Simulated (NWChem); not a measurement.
System: C$_{3}$H$_{5}$F; SMILES C=C(C)F

```xyz
9

C     -1.0635    -0.9775     0.0000
C     -0.0570    -0.0900     0.0000
C     -0.1379     1.4007     0.0000
F      1.2254    -0.5297     0.0000
H     -2.1051    -0.6314     0.0000
H     -0.8574    -2.0568     0.0000
H      0.3766     1.8163     0.8918
H     -1.1879     1.7452     0.0000
H      0.3766     1.8163    -0.8918
```
Atoms are numbered in this order, from 1.

All runs: NWChem. Pople sets run with spherical d functions. STO-3G and 3-21G are far too small for this property and stand as cheap habits. The geometry was optimised at PBE-D3(BJ)/def2-SVP. Field at 589 nm.

```csv
level,isotropic polarisability (bohr³),anisotropy (bohr³)
B3LYP/STO-3G,18.1,17.1
B3LYP/6-31G*,[?],23.4
B3LYP/def2-SVP,34.6,23.0
B3LYP/def2-SVPD,42.1,20.0
B3LYP/aug-cc-pVDZ,43.2,20.2
```

Question: What belongs in the gaps?

Answer: 
- B3LYP/6-31G*, isotropic polarisability (bohr³): 33.0
